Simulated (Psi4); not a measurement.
**AuF (SMILES [F][Au]) at CCSD/def2-TZVPP (core potential)**

Aim: the energy change on altering one bond length of AuF at CCSD/def2-TZVPP (core potential), from 2 runs. 

The results are computed with Psi4 1.11.

1 further run of the same task is left out (set aside as unsound or not needed).

### Step 1. The structure to begin with

AuF: 2 atoms, total charge 0, spin state singlet. SMILES: `[F][Au]`. The coordinates come from a PBE0-D4/def2-TZVP relaxation.

Bond lengths: F1–Au2 1.939 Å.

### Step 2. A single-point energy at CCSD/def2-TZVPP (core potential)

The input, input.json:

```json
{
 "schema_name": "qcschema_input",
 "schema_version": 1,
 "molecule": {
  "schema_name": "qcschema_molecule",
  "schema_version": 2,
  "symbols": ["F", "Au"],
  "geometry": [1.58680303, -0.61812942, 0.78480326, -1.53124508, 0.50455688, -0.77724436],
  "molecular_charge": 0,
  "molecular_multiplicity": 1,
  "fix_symmetry": "c1",
  "fix_com": true,
  "fix_orientation": true
 },
 "driver": "energy",
 "model": {
  "method": "ccsd",
  "basis": "def2-TZVPP"
 },
 "keywords": {
  "puream": true,
  "e_convergence": 1e-09,
  "d_convergence": 1e-08,
  "scf_type": "pk",
  "num_frozen_docc": 1
 }
}
```

Command:

```sh
psi4 --qcschema input.json -n 1 --memory 1600MB
```

stdout:

```text
[...]
                   'protocols': {'error_correction': {'default_policy': True, 'policies': None},
                                 'native_files': 'none',
[...]
    !!!  WARNING: ECP capability is in beta. Please check occupations closely.  !!!
[...]
  Running in c1 symmetry.
[...]
  Nuclear repulsion =   46.674225269671112
[...]
  Multiplicity = 1
[...]
  Nalpha       = 14
  Nbeta        = 14
[...]
    Number of basis functions: 87
[...]
   @RHF iter   1:  -234.11623069708344   -6.19114e-01   6.01109e-03 ADIIS/DIIS
[...]
   @RHF iter  13:  -234.23872117364934   -5.71276e-12   8.98659e-09 DIIS
[...]
    Orbital Energies [Eh]
    ---------------------
    Doubly Occupied:
       1A    -26.174263     2A     -4.741234     3A     -2.784257
       4A     -2.776693     5A     -2.776693     6A     -1.434846
       7A     -0.593532     8A     -0.572228     9A     -0.572228
      10A     -0.498892    11A     -0.498892    12A     -0.464998
      13A     -0.464998    14A     -0.417653
[...]
  @RHF Final Energy:  -234.23872117364934
   => Energetics <=
    Nuclear Repulsion Energy =             46.6742252696711120
    One-Electron Energy =                -472.2830798376754728
    Two-Electron Energy =                 191.3701333943550082
    Total Energy =                       -234.2387211736493384
[...]
 Multipole Moments:
 ------------------------------------------------------------------------------------
     Multipole            Electronic (a.u.)      Nuclear  (a.u.)        Total (a.u.)
 ------------------------------------------------------------------------------------
 L = 1.  Multiply by 2.5417464519 to convert [e a0] to [Debye]
 Dipole X            :         12.9035734          -14.8124292           -1.9088558
 Dipole Y            :         -3.3361112            4.0234159            0.6873047
 Dipole Z            :          6.7481335           -7.7044135           -0.9562800
 Magnitude           :                                                    2.2428976
[...]
      * MP2 total energy                      = -235.088019076606997
[...]
      * CCSD total energy                     = -235.053483703070157
[...]
```

The result, in JSON:

```text
{
 "driver": "energy",
 "model": {
  "method": "ccsd",
  "basis": "def2-TZVPP"
 },
 "success": true,
 "return_result": -235.05348370307016,
 "properties": {
  "calcinfo_nbasis": 87,
  "calcinfo_nmo": 87,
  "calcinfo_nalpha": 14,
  "calcinfo_nbeta": 14,
  "calcinfo_natom": 2,
  "nuclear_repulsion_energy": 46.67422526967111,
  "return_energy": -235.05348370307016,
  "scf_one_electron_energy": -472.2830798376755,
  "scf_two_electron_energy": 191.370133394355,
  "scf_dipole_moment": [-1.9088558095610626, 0.6873047363931315, -0.9562800112398095],
  "scf_total_energy": -234.23872117364934,
  "scf_iterations": 13,
  "mp2_same_spin_correlation_energy": -0.26564165639679493,
  "mp2_opposite_spin_correlation_energy": -0.5836562465611319,
  "mp2_singles_energy": -7.763422726117327e-28,
  "mp2_doubles_energy": -0.8492979029579268,
  "mp2_correlation_energy": -0.8492979029579268,
  "mp2_total_energy": -235.088019076607,
  "ccsd_same_spin_correlation_energy": -0.23140982976368174,
  "ccsd_opposite_spin_correlation_energy": -0.5833526996573801,
  "ccsd_singles_energy": 0.0,
  "ccsd_doubles_energy": -0.8147625294210619,
  "ccsd_correlation_energy": -0.8147625294210623,
  "ccsd_total_energy": -235.05348370307016,
  "ccsd_iterations": 22
 }
}
```

It took 25 s on 1 thread of AMD EPYC 9R45 (Zen 5), shared host; peak memory 0.64 GiB.

### Step 3. The distorted shape, same level

The input, auf.inp:

```
memory 1.6 GB

molecule {
  F
  Au 1 r2

  r2 = 2.9081
  symmetry c1
}

set {
  basis           def2-TZVPP
  puream          true
  e_convergence   1e-09
  d_convergence   1e-08
  scf_type        pk
  num_frozen_docc 1
}

e = energy("ccsd")
```

Command:

```sh
psi4 auf.inp auf.out -n 1
```

auf.out:

```text
[...]
    !!!  WARNING: ECP capability is in beta. Please check occupations closely.  !!!
[...]
  Running in c1 symmetry.
[...]
  Nuclear repulsion =   31.116296903328642
[...]
  Multiplicity = 1
[...]
  Nalpha       = 14
  Nbeta        = 14
[...]
    Number of basis functions: 87
[...]
   @RHF iter   1:  -234.03943067968797   -7.91738e-01   6.20197e-03 DIIS/ADIIS
[...]
   @RHF iter  13:  -234.15843654626474   -1.17666e-11   5.85745e-09 DIIS
[...]
    Orbital Energies [Eh]
    ---------------------
    Doubly Occupied:
       1A    -26.053234     2A     -4.795146     3A     -2.838048
       4A     -2.838048     5A     -2.837141     6A     -1.292425
       7A     -0.564056     8A     -0.564056     9A     -0.562023
      10A     -0.562023    11A     -0.560916    12A     -0.403908
      13A     -0.403908    14A     -0.376626
[...]
  @RHF Final Energy:  -234.15843654626474
   => Energetics <=
    Nuclear Repulsion Energy =             31.1162969033286423
    One-Electron Energy =                -441.2463507258348159
    Two-Electron Energy =                 175.9716172762414317
    Total Energy =                       -234.1584365462647384
[...]
 Multipole Moments:
 ------------------------------------------------------------------------------------
     Multipole            Electronic (a.u.)      Nuclear  (a.u.)        Total (a.u.)
 ------------------------------------------------------------------------------------
 L = 1.  Multiply by 2.5417464519 to convert [e a0] to [Debye]
 Dipole X            :          0.0000000            0.0000000            0.0000000
 Dipole Y            :         -0.0000001            0.0000000           -0.0000001
 Dipole Z            :         40.3039190          -35.9233115            4.3806075
 Magnitude           :                                                    4.3806075
[...]
      * MP2 total energy                      = -234.984820419251491
[...]
      * CCSD total energy                     = -234.964269862868377
[...]
```

It took 31 s on 1 thread of AMD EPYC 9R45 (Zen 5), shared host; peak memory 0.64 GiB.

### Step 4. Outcome

Level: CCSD/def2-TZVPP (core potential), 1 core orbital frozen.

```
                                                          quantity          value
                                         first shape: total energy  -235.05348 Eh
                  first shape: HOMO energy (Hartree–Fock orbitals)      -11.36 eV
                  first shape: LUMO energy (Hartree–Fock orbitals)       -0.63 eV
                first shape: HOMO–LUMO gap (Hartree–Fock orbitals)       10.74 eV
           first shape: correlation energy (1 core orbital frozen)     -814.8 mEh
                                        first shape: T1 diagnostic          0.030
                                     distorted shape: total energy  -234.96427 Eh
              distorted shape: HOMO energy (Hartree–Fock orbitals)      -10.25 eV
              distorted shape: LUMO energy (Hartree–Fock orbitals)       -2.42 eV
            distorted shape: HOMO–LUMO gap (Hartree–Fock orbitals)        7.83 eV
       distorted shape: correlation energy (1 core orbital frozen)     -805.8 mEh
                                    distorted shape: T1 diagnostic          0.073
energy change with the F1–Au2 bond stretched from 1.939 to 2.908 Å       2.428 eV
```

**Reading.** One bond (distorted shape) is far stretched, which a spin-restricted single reference describes badly; a broken-symmetry solution may lie lower. With the F1–Au2 bond stretched from 1.939 to 2.908 Å the energy rises by 2.43 eV (56 kcal/mol). The first shape isn't relaxed at this level, so the change isn't measured from a minimum. A restricted reference can't describe the breaking bond well at this length. The T1 diagnostic (distorted shape) of 0.073 is above the customary mark for such species, so a single reference may not serve.
